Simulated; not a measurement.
# CH7ClFNSi2: molecular dynamics, part 2 of 2

Purpose: to follow the molecule's vibrations and see whether its bonds hold. The start is relaxed first. Runs: 309 steps of 1 fs under a Nosé-Hoover thermostat at 300 K; 400 steps of 0.5 fs under a Langevin thermostat at 1000 K. SMILES of the start: N[SiH]([SiH3])C(F)Cl.

RKS PBE0-D4/STO-3G. Earlier steps stand in the parts before.

## Step 8: Run 2

400 steps of 0.5 fs under a Langevin thermostat at 1000 K, starting from the last frame of an earlier run, with new velocities. H is given a mass of 3.016 u.

The input, input.yaml:

```yaml
crystal:
  periodic: [false, false, false]
  atoms:
    - { symbol: "N", position_ang: [-1.243584, -1.612231, 0.482112] }
    - { symbol: Si, position_ang: [-0.269094, -0.132752, 0.585411] }
    - { symbol: Si, position_ang: [1.884897, -0.305116, -0.227537] }
    - { symbol: C, position_ang: [-1.085041, 1.073256, -0.724193] }
    - { symbol: F, position_ang: [-2.085756, 0.500797, -1.541848] }
    - { symbol: Cl, position_ang: [-1.855954, 2.604697, 0.284647] }
    - { symbol: H, position_ang: [-1.01779, -2.186919, -0.382418] }
    - { symbol: H, position_ang: [-0.937698, -2.273801, 1.212711] }
    - { symbol: H, position_ang: [-0.290186, 0.345904, 1.92906] }
    - { symbol: H, position_ang: [2.431557, 0.982298, 0.198918] }
    - { symbol: H, position_ang: [1.981072, -0.337198, -1.749189] }
    - { symbol: H, position_ang: [2.531896, -1.415716, 0.351005] }
    - { symbol: H, position_ang: [-0.462241, 1.672609, -1.418215] }
basis:
  gaussian: { orbitals: STO-3G }
hamiltonian:
  xc: pbe0
  dispersion: d4
md:
  timestep: 0.5
  n_steps: 400
  ensemble: nvt_langevin
  temperature: 1000.0
  initial_velocities: maxwell_boltzmann
  seed: 898575
  friction: 0.02
  masses: [{ species: H, mass: 3.016 }]
scf:
  lower_state_search: "off"
```

On the command line:

```console
$ dft run input.yaml --threads 1 --pin off --max-ram 2048MiB --backend cpu --events-out ev --progress --plain --runs-dir out
```

The log of the run (excerpt; [...] marks lines left out):

```text
Warning: RAYON_NUM_THREADS=1 ignored (pool sized by the plan → 1); use --threads N
[...]
Functional definition: PBE0
[...]
668 factors; integrals over basis functions are off by at most 1.4e-5 eV
[...]
mean field -33230.03680388 eV, -1221.1813284146 hartree, gradient 2.8e-6 eV, S^2 0.000000; 0 other end points of the search recorded, 0 dependent functions left out
[...]
reference -33230.03682328 eV, -1221.1813291276 hartree; 37, 37 occupied and 12, 12 virtual orbitals, 668 factors
md step     0: t =     0.00 fs  T =   923.1 K  F+E_penalty+E_count = -33230.33129380 eV  E_kin = 1.551120 eV  (13 SCF iters)
[...]
md step    23: t =    11.50 fs  T =   882.6 K  F+E_penalty+E_count = -33229.66043708 eV  E_kin = 1.483020 eV  (19 SCF iters)
[...]
md step    46: t =    23.00 fs  T =   973.5 K  F+E_penalty+E_count = -33229.67180690 eV  E_kin = 1.635893 eV  (19 SCF iters)
[...]
md step    69: t =    34.50 fs  T =   875.7 K  F+E_penalty+E_count = -33229.49701179 eV  E_kin = 1.471454 eV  (19 SCF iters, 3 dispersion substeps)
[...]
md step    90: t =    45.00 fs  T =   830.3 K  F+E_penalty+E_count = -33229.34266345 eV  E_kin = 1.395165 eV  (19 SCF iters, 3 dispersion substeps)
md step    91: t =    45.50 fs  T =   811.9 K  F+E_penalty+E_count = -33229.34657132 eV  E_kin = 1.364371 eV  (19 SCF iters, 3 dispersion substeps)
```

## Step 9: The output, continued: dynamics from the last frame of an earlier run

Output, continued (excerpt; [...] marks lines left out):

```text
md step    92: t =    46.00 fs  T =   809.9 K  F+E_penalty+E_count = -33229.36067069 eV  E_kin = 1.360908 eV  (19 SCF iters, 3 dispersion substeps)
[...]
md step   120: t =    60.00 fs  T =   694.8 K  F+E_penalty+E_count = -33229.05758247 eV  E_kin = 1.167526 eV  (19 SCF iters, 3 dispersion substeps)
[...]
md step   148: t =    74.00 fs  T =   825.4 K  F+E_penalty+E_count = -33229.18861099 eV  E_kin = 1.386912 eV  (19 SCF iters, 3 dispersion substeps)
[...]
md step   176: t =    88.00 fs  T =   974.6 K  F+E_penalty+E_count = -33229.60413813 eV  E_kin = 1.637725 eV  (19 SCF iters, 3 dispersion substeps)
[...]
md step   203: t =   101.50 fs  T =  1106.2 K  F+E_penalty+E_count = -33229.43424784 eV  E_kin = 1.858798 eV  (19 SCF iters, 3 dispersion substeps)
md step   204: t =   102.00 fs  T =  1134.4 K  F+E_penalty+E_count = -33229.43239804 eV  E_kin = 1.906286 eV  (19 SCF iters, 3 dispersion substeps)
```

## Step 10: The output, continued: dynamics from the last frame of an earlier run

The log, continued (excerpt; [...] marks lines left out):

```text
md step   205: t =   102.50 fs  T =  1074.4 K  F+E_penalty+E_count = -33229.42105912 eV  E_kin = 1.805319 eV  (19 SCF iters, 3 dispersion substeps)
[...]
md step   227: t =   113.50 fs  T =   966.5 K  F+E_penalty+E_count = -33229.31117452 eV  E_kin = 1.624142 eV  (19 SCF iters, 3 dispersion substeps)
[...]
md step   249: t =   124.50 fs  T =   819.9 K  F+E_penalty+E_count = -33228.94388082 eV  E_kin = 1.377705 eV  (19 SCF iters, 3 dispersion substeps)
[...]
md step   271: t =   135.50 fs  T =   943.8 K  F+E_penalty+E_count = -33229.44945756 eV  E_kin = 1.585919 eV  (19 SCF iters, 3 dispersion substeps)
[...]
md step   399: t =   199.50 fs  T =  1199.7 K  F+E_penalty+E_count = -33229.65560142 eV  E_kin = 2.015886 eV  (19 SCF iters, 3 dispersion substeps)
[...]
Atom 5 at    -1.135018     2.922552    -0.359954 Å, force     0.649707     0.021819     0.060783 eV/Å
Atom 6 at    -0.973189    -1.931919    -0.729597 Å, force    -0.139808    -0.309293    -1.750758 eV/Å
Atom 7 at    -1.352639    -1.859708     0.817338 Å, force     0.257076     0.295985     0.208753 eV/Å
Atom 8 at    -0.031594     0.718801     1.583717 Å, force    -0.110642    -1.816923    -2.010948 eV/Å
Atom 9 at     3.193652     0.743991    -0.154774 Å, force    -1.241871    -1.790084     0.178805 eV/Å
Atom 10 at     2.733750    -1.484151    -1.018306 Å, force    -0.304019     0.172515    -0.479828 eV/Å
Atom 11 at     2.522300    -1.159636     1.111682 Å, force     0.790075    -1.123467     2.730257 eV/Å
Atom 12 at    -0.342296     1.299016    -2.041163 Å, force    -0.630866     0.117989     1.249437 eV/Å
Dipole moment:     0.022662    -0.503771    -0.148917 e Å
Checks for a lower state left out: stability, starts, cluster_reference, orbital_swaps, neighbouring_geometries, increment
```

It took 12 min on 1 thread of an x86-64 CPU, shared host; peak memory 0.13 GiB.

## Step 11: What the atoms did

The trajectory, every 21 steps (energies from step 0):

```csv
time (fs),T (K),potential energy change (meV/atom)
0.0,923,0.0
10.5,807,45.9
21.0,956,59.0
31.5,915,56.5
42.0,830,71.5
52.5,625,105.5
63.0,819,82.2
73.5,792,84.6
84.0,867,60.5
94.5,671,106.5
105.0,1098,73.3
115.5,932,89.8
126.0,942,93.0
136.5,948,68.2
147.0,1122,64.6
157.5,1051,34.5
168.0,813,40.9
178.5,549,57.0
189.0,921,73.6
199.5,1200,52.0
200.0,1232,48.5
```

time (fs), T (K) and a bar:
```
      0.0        923 ###############
      8.5        930 ###############
     17.5        672 ##
     26.0       1031 ####################
     35.0        918 ##############
     43.5        820 #########
     52.0        672 ##
     61.0        771 #######
     69.5       1028 ####################
     78.5       1187 ############################
     87.0        980 #################
     95.5        668 ##
    104.5       1066 ######################
    113.0       1067 ######################
    121.5       1027 ####################
    130.5        999 ##################
    139.0        971 #################
    148.0       1203 #############################
    156.5       1150 ##########################
    165.0        764 #######
    174.0        629 
    182.5        927 ###############
    191.5       1102 ########################
    200.0       1232 ##############################
```

## Step 12: Positions and forces

Positions (Å) and forces (eV/Å):

```xyz
13
time_fs=25.0 T=984 dE=0.7047
N    -1.350   -1.530    0.445   -0.616    0.570    1.397
Si   -0.297   -0.150    0.613    1.406   -0.239    0.150
Si    1.869   -0.214   -0.185   -1.740    2.168    2.351
C    -1.027    1.063   -0.687    3.157   -0.458   -0.629
F    -1.862    0.419   -1.557   -1.080    0.381   -0.157
Cl   -1.651    2.505    0.268   -0.887    0.860   -0.103
H    -1.004   -1.957   -0.404    0.077   -1.629   -1.420
H    -1.233   -2.221    1.222    0.126   -0.101   -0.305
H    -0.361    0.375    1.925   -0.263    0.310    0.774
H     2.534    0.930    0.485   -0.352   -0.630   -0.774
H     1.282    0.145   -1.393    0.851    0.522   -2.062
H     2.808   -1.217   -0.320    0.879   -1.686   -0.064
H    -0.127    1.472   -1.309   -1.558   -0.068    0.840
13
time_fs=50.0 T=766 dE=1.1152
N    -1.384   -1.545    0.448    1.476    2.298    0.233
Si   -0.205   -0.209    0.738   -1.727    0.155   -1.380
Si    1.827    0.003   -0.170    3.531   -1.988    1.302
C    -0.704    0.983   -0.740   -1.391   -1.186    1.607
F    -1.610    0.447   -1.622    0.191    0.202   -0.469
Cl   -1.414    2.417    0.147   -1.157    1.955    0.436
H    -1.263   -2.183   -0.341    0.400   -0.321   -0.494
H    -1.788   -2.044    1.228   -0.277   -0.650    1.150
H    -0.488    0.614    1.957    0.288   -1.270   -0.710
H     2.725    0.982    0.500   -0.701   -0.881   -0.050
H     1.882    0.456   -1.486   -0.695    0.691   -1.334
H     2.557   -1.270   -0.441   -0.373    0.762    0.919
H     0.171    1.451   -1.179    0.435    0.233   -1.209
13
time_fs=75.0 T=870 dE=1.1944
N    -1.164   -1.662    0.632   -1.397   -1.712    0.205
Si   -0.225   -0.245    0.570    2.793    0.108    1.824
Si    1.988    0.015   -0.203    1.059   -2.576    4.500
C    -0.657    0.958   -0.785    1.359    2.537   -2.781
F    -1.482    0.423   -1.720   -1.956   -0.107   -0.447
Cl   -1.245    2.593    0.067   -0.179   -0.385   -0.661
H    -0.990   -2.514    0.047   -0.263    0.850    0.451
H    -2.030   -1.793    1.256    1.924    0.477   -1.229
H    -0.343    0.318    1.939   -0.113    0.014   -1.065
H     2.572    1.105    0.662   -0.554   -0.931   -1.117
H     1.805    0.417   -1.506    0.497    0.385   -1.936
H     2.911   -1.214   -0.037   -1.212    1.748   -0.505
H     0.250    1.335   -1.523   -1.959   -0.408    2.761
13
time_fs=100.0 T=1024 dE=0.9429
N    -0.931   -1.812    0.737   -0.574   -1.075   -0.646
Si   -0.132   -0.299    0.420   -0.854    0.030    2.356
Si    2.004   -0.243   -0.098    1.590   -0.064   -0.602
C    -0.620    1.127   -0.777   -1.819   -0.949   -0.681
F    -1.538    0.608   -1.695    0.306    1.011   -0.098
Cl   -1.171    2.797   -0.068   -0.595   -0.534    0.418
H    -0.729   -2.769    0.277   -0.482    2.154    0.528
H    -1.936   -1.756    1.074    1.188   -0.268   -0.512
H    -0.509    0.506    1.575    0.540   -0.608    0.400
H     2.270    1.041    0.407    0.363    1.043    0.465
H     2.001   -0.002   -1.501   -0.079   -0.095   -0.644
H     3.268   -0.952    0.095   -0.911   -0.520    0.489
H     0.256    1.569   -1.214    1.327   -0.126   -1.472
13
time_fs=125.0 T=851 dE=1.3329
N    -0.760   -1.951    0.706    2.148    1.778   -0.067
Si   -0.077   -0.274    0.500    0.878   -1.242   -3.816
Si    2.162   -0.304   -0.217   -2.967   -0.512    2.233
C    -0.635    1.181   -0.891   -1.127   -2.488    0.146
F    -1.681    0.903   -1.806    1.606   -0.455    0.724
Cl   -1.207    2.866   -0.253    1.174   -0.373    0.195
H    -0.704   -2.344   -0.239    0.116   -0.915   -1.151
H    -1.760   -1.953    0.864   -2.075    0.288    0.601
H     0.027    0.294    1.711   -0.280    1.486    3.100
H     2.363    1.033    0.099    0.724    1.595   -0.020
H     2.275   -0.454   -1.615    0.603   -0.623   -0.780
H     2.883   -1.001    0.821    0.484   -0.520   -0.729
H     0.404    1.081   -1.371   -1.283    1.981   -0.435
13
time_fs=150.0 T=1270 dE=0.5168
N    -0.628   -1.916    0.421   -1.893    1.203   -0.156
Si    0.026   -0.194    0.393   -1.148    1.208   -0.604
Si    2.215   -0.342   -0.105    0.393   -2.100   -0.987
C    -0.779    1.206   -0.908   -1.995   -1.399   -0.516
F    -1.844    0.831   -1.778    0.709   -0.345    1.584
Cl   -1.201    2.928   -0.286   -0.323   -0.046    1.091
H    -1.093   -2.116   -0.531    0.824    0.177    0.386
H    -1.552   -1.806    0.986    1.104   -0.211   -0.286
H    -0.286    0.414    1.695    0.307   -0.430   -0.384
H     3.020    0.829   -0.043    0.172    0.524    0.252
H     2.470   -0.997   -1.391   -0.641    0.930   -0.114
H     2.788   -1.470    0.597   -0.010    0.561    0.943
H    -0.072    1.589   -1.603    2.501   -0.070   -1.208
13
time_fs=175.0 T=587 dE=0.6209
N    -0.549   -1.644    0.163    0.495    0.483    0.096
Si    0.134    0.053    0.278   -0.729   -3.374    2.919
Si    2.323   -0.534   -0.042   -0.990    2.820   -3.349
C    -0.797    1.136   -0.938   -1.121    2.983   -2.320
F    -2.041    0.732   -1.467    1.716   -0.295    0.751
Cl   -1.236    2.979   -0.282    0.804   -1.626   -0.213
H    -1.100   -1.907   -0.678    0.017    0.341   -0.360
H    -1.175   -1.892    0.958   -0.087    0.349    0.061
H    -0.217    0.257    1.738    0.479    0.566   -1.509
H     3.146    0.681   -0.099   -0.187   -0.576    0.156
H     2.327   -1.034   -1.481    0.298   -0.077    1.936
H     2.736   -1.288    1.047    0.483   -1.312    0.899
H    -0.073    1.403   -1.810   -1.178   -0.281    0.933
13
time_fs=200.0 T=1232 dE=0.6302
N    -0.590   -1.620    0.149   -1.539   -1.650    1.868
Si    0.070   -0.067    0.219    1.728    3.944    1.436
Si    2.300   -0.510   -0.051    0.332    3.202   -2.262
C    -0.842    1.194   -1.003   -2.043   -1.498   -1.148
F    -2.197    0.693   -1.187    2.253    0.433   -0.081
Cl   -1.135    2.923   -0.360    0.650    0.022    0.061
H    -0.973   -1.932   -0.730   -0.140   -0.309   -1.751
H    -1.353   -1.860    0.817    0.257    0.296    0.209
H    -0.032    0.719    1.584   -0.111   -1.817   -2.011
H     3.194    0.744   -0.155   -1.242   -1.790    0.179
H     2.734   -1.484   -1.018   -0.304    0.172   -0.480
H     2.522   -1.160    1.112    0.790   -1.123    2.730
H    -0.342    1.299   -2.041   -0.631    0.118    1.249
```

On run 2: Against a set 1000 K the second half averages 969 K with a spread of 175 K. No bond forms or breaks.

## Step 13: Summary of results

What follows sums up all 2 parts.

| quantity | value |
| --- | --- |
| relaxation of the start | 8 moves, 1.108 eV lower |
| run 1: length | 309 steps of 1 fs |
| run 1: temperature, first and last step | 300 and 270 K |
| run 1: temperature, second half | mean 314 K, from 144 to 510 K |
| run 1: potential energy, second half | +37 meV/atom from this run's first step |
| run 1: largest change of the conserved energy | 0.71 meV/atom |
| run 1: bonds formed or broken | 0 |
| run 2: length | 400 steps of 0.5 fs |
| run 2: temperature, first and last step | 923 and 1232 K |
| run 2: temperature, second half | mean 969 K, from 510 to 1376 K |
| run 2: potential energy, second half | +61 meV/atom from this run's first step |
| run 2: bonds formed or broken | 0 |

In words: Mean temperatures of the second halves: 314 K, 969 K. No bond formed or broke in any run. 200 fs on 13 atoms is far too short and small for converged averages. The basis is very small, so the numbers are rough.
